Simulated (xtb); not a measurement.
# One shape, several levels: C2H6BO− (SMILES [BH3-]CC=O)

Wanted: a comparison of 3 runs (GFN-FF, GFN2-xTB, GFN1-xTB) of C2H6BO−. 

The results are computed with xtb 6.7.1.

3 further runs of the same task are left out: 3 set aside as unsound or not needed.

**1. The structure to begin with**

C2H6BO− has 10 atoms, charge -1, and is taken as a singlet. As SMILES, `[BH3-]CC=O`. Geometry: relaxed at GFN2-xTB. This is one conformer, not always the lowest.

Bond lengths: B1–C2 1.730 Å, C2–C3 1.431 Å, C3–O4 1.226 Å, B1–H5 1.206 Å, B1–H6 1.212 Å, B1–H7 1.211 Å, C2–H8 1.088 Å, C2–H9 1.087 Å, C3–H10 1.121 Å. Some angles: B1–C2–C3 106.4°, C2–C3–O4 128.6°, B1–C2–H8 108.6°, B1–C2–H9 104.4°, C3–C2–H8 112.9°, C3–C2–H9 112.6°, C2–B1–H5 110.3°, C2–B1–H6 105.2°, C2–B1–H7 109.1°, C2–C3–H10 113.4°.

**2. Energy and gradient at GFN-FF (run 1)**

Input file input.inp:

```
$chrg -1
$spin 0
$end
```

Input file geom.xyz:

```xyz
10

B     -0.836490     0.826760    -0.279050
C     -0.055380    -0.477770     0.545280
C      1.174670    -0.712650    -0.146320
O      1.444590    -1.600490    -0.947860
H     -1.059690     0.522890    -1.424600
H     -1.870780     1.012130     0.325950
H     -0.133040     1.810950    -0.221360
H     -0.718120    -1.340880     0.535270
H      0.098490    -0.106050     1.555300
H      1.955750     0.065110     0.057390
```

On the command line:

```sh
$ xtb geom.xyz --grad -I input.inp --gff > out.txt
```

The log of the run:

```text
* xtb version 6.7.1
[...]
         ::                     SUMMARY                     ::
         :::::::::::::::::::::::::::::::::::::::::::::::::::::
         :: total energy              -2.418219295231 Eh    ::
         :: gradient norm              0.084511666396 Eh/a0 ::
         ::.................................................::
         :: bond energy               -1.296682571526 Eh    ::
         :: angle energy               0.003957274196 Eh    ::
         :: torsion energy             0.001276997660 Eh    ::
         :: repulsion energy           0.067371440810 Eh    ::
         :: electrostat energy        -1.189939072793 Eh    ::
         :: dispersion energy         -0.004116035758 Eh    ::
         :: HB energy                  0.000000000000 Eh    ::
         :: XB energy                  0.000000000000 Eh    ::
         :: bonded atm energy         -0.000087327819 Eh    ::
         :: external energy            0.000000000000 Eh    ::
         :: add. restraining           0.000000000000 Eh    ::
         :: total charge              -1.000000000000 e     ::
[...]
molecular dipole:
                 x           y           z       tot (Debye)
 q only:       -0.981       1.203       0.903       4.565
           -------------------------------------------------
          | TOTAL ENERGY               -2.418219295231 Eh   |
          | GRADIENT NORM               0.084511666396 Eh/α |
           -------------------------------------------------
########################################################################
[WARNING] Runtime exception occurred
-1- gfnff_setup: Could not read topology file.
########################################################################
[...]
```

Standard error:

```text
normal termination of xtb
```

Run time: 0.013 s. Hardware: 1 thread of Arm Neoverse V1, shared host.

**3. Energy and forces at GFN2-xTB (run 2)**

Input file .CHRG:

```
-1
```

Input file .UHF:

```
0
```

Input file mol.xyz:

```xyz
10
C2H6BO
B     -0.836490     0.826760    -0.279050
C     -0.055380    -0.477770     0.545280
C      1.174670    -0.712650    -0.146320
O      1.444590    -1.600490    -0.947860
H     -1.059690     0.522890    -1.424600
H     -1.870780     1.012130     0.325950
H     -0.133040     1.810950    -0.221360
H     -0.718120    -1.340880     0.535270
H      0.098490    -0.106050     1.555300
H      1.955750     0.065110     0.057390
```

On the command line:

```sh
$ xtb mol.xyz --gfn2 --json --grad > run.log 2> xtb.err
```

The log of the run (excerpt; [...] marks lines left out):

```text
* xtb version 6.7.1
[...]
          :  # basis functions                  22          :
[...]
          :  # electrons                        24          :
[...]
          :  Hamiltonian                  GFN2-xTB          :
[...]
          :  net charge                         -1          :
          :  unpaired electrons                  0          :
[...]
   *** convergence criteria satisfied after 12 iterations ***
[...]
         ::                     SUMMARY                     ::
         :::::::::::::::::::::::::::::::::::::::::::::::::::::
         :: total energy             -12.832283575899 Eh    ::
         :: gradient norm              0.000485721004 Eh/a0 ::
         :: HOMO-LUMO gap              3.848775857022 eV    ::
         ::.................................................::
         :: SCC energy               -12.966963078077 Eh    ::
         :: -> isotropic ES            0.169295985600 Eh    ::
         :: -> anisotropic ES          0.014379243620 Eh    ::
         :: -> anisotropic XC          0.003080382819 Eh    ::
         :: -> dispersion             -0.006663474581 Eh    ::
         :: repulsion energy           0.134679502178 Eh    ::
         :: add. restraining           0.000000000000 Eh    ::
         :: total charge              -1.000000000000 e     ::
         :::::::::::::::::::::::::::::::::::::::::::::::::::::
[...]
        12        2.0000           -0.1877893              -5.1100 (HOMO)
        13                         -0.0463494              -1.2612 (LUMO)
[...]
molecular dipole:
                 x           y           z       tot (Debye)
 q only:        0.005       0.096       1.094
   full:        0.141       0.076       1.363       3.488
molecular quadrupole (traceless):
[...]
          | TOTAL ENERGY              -12.832283575899 Eh   |
          | GRADIENT NORM               0.000485721004 Eh/α |
          | HOMO-LUMO GAP               3.848775857022 eV   |
           -------------------------------------------------
[...]
```

Standard error:

```text
normal termination of xtb
```

It took 0.026 s on 1 thread of Arm Neoverse V1, shared host.

**4. Energy and gradient at GFN1-xTB (run 3)**

Input file geom.xyz:

```xyz
10
start
B     -0.83649     0.82676    -0.27905
C     -0.05538    -0.47777     0.54528
C      1.17467    -0.71265    -0.14632
O      1.44459    -1.60049    -0.94786
H     -1.05969     0.52289    -1.42460
H     -1.87078     1.01213     0.32595
H     -0.13304     1.81095    -0.22136
H     -0.71812    -1.34088     0.53527
H      0.09849    -0.10605     1.55530
H      1.95575     0.06511     0.05739
```

On the command line:

```sh
$ xtb geom.xyz --gfn 1 --json --grad --chrg -1 -u 0 -P 1 | tee out.txt
```

The log of the run:

```text
* xtb version 6.7.1
[...]
          :  # basis functions                  28          :
[...]
          :  # electrons                        24          :
[...]
          :  Hamiltonian                  GFN1-xTB          :
[...]
          :  net charge                         -1          :
          :  unpaired electrons                  0          :
[...]
   *** convergence criteria satisfied after 11 iterations ***
[...]
         ::                     SUMMARY                     ::
         :::::::::::::::::::::::::::::::::::::::::::::::::::::
         :: total energy             -13.750317047869 Eh    ::
         :: gradient norm              0.026589598157 Eh/a0 ::
         :: HOMO-LUMO gap              3.925826198463 eV    ::
         ::.................................................::
         :: SCC energy               -13.889306626958 Eh    ::
         :: -> electrostatic           0.164013044387 Eh    ::
         :: repulsion energy           0.141541268799 Eh    ::
         :: dispersion energy         -0.002551689711 Eh    ::
         :: halogen bond corr.         0.000000000000 Eh    ::
         :: add. restraining           0.000000000000 Eh    ::
         :: total charge              -1.000000000000 e     ::
         :::::::::::::::::::::::::::::::::::::::::::::::::::::
[...]
        12        2.0000           -0.2149716              -5.8497 (HOMO)
        13                         -0.0707002              -1.9238 (LUMO)
[...]
     #   Z sym  total        # sym  WBO       # sym  WBO       # sym  WBO
 ---------------------------------------------------------------------------
     1   5      3.734 --     5      0.964     7      0.956     6      0.945
                             2      0.740
     2   6      3.948 --     3      1.164     8      0.978     9      0.968
                             1      0.740
     3   6      3.877 --     4      1.674     2      1.164    10      0.943
     4   8      1.890 --     3      1.674
     5   1      0.982 --     1      0.964
     6   1      0.983 --     1      0.945
     7   1      0.977 --     1      0.956
     8   1      1.016 --     2      0.978
     9   1      1.021 --     2      0.968
    10   1      1.019 --     3      0.943
 ---------------------------------------------------------------------------
[...]
          | TOTAL ENERGY              -13.750317047869 Eh   |
          | GRADIENT NORM               0.026589598157 Eh/α |
          | HOMO-LUMO GAP               3.925826198463 eV   |
           -------------------------------------------------
[...]
```

Standard error:

```text
normal termination of xtb
```

Wall time 0.022 s (1 thread of Arm Neoverse V1, shared host).

**5. Overview of the runs**

```
run     level  energy (Eh)  dispersion energy (kJ/mol)  largest force (eV/Å)  wall time
  1    GFN-FF    -2.418219                      -10.81                 2.589    0.013 s
  2  GFN2-xTB   -12.832284                      -17.49                 0.013    0.026 s
  3  GFN1-xTB   -13.750317                       -6.70                 0.944    0.022 s
```

**6. Summary of results**

| quantity | value |
| --- | --- |
| run 3: total energy | -13.75032 Eh |
| run 3: HOMO energy | -5.85 eV |
| run 3: LUMO energy | -1.92 eV |
| run 3: HOMO–LUMO gap | 3.93 eV |
| run 3: dispersion energy | -6.70 kJ/mol |
| run 3: largest force on an atom | 0.944 eV/Å |

What this shows: Force-field and semi-empirical energies have zeros of their own, so their totals don't compare. All runs together took 0.061 s, the longest 0.026 s.
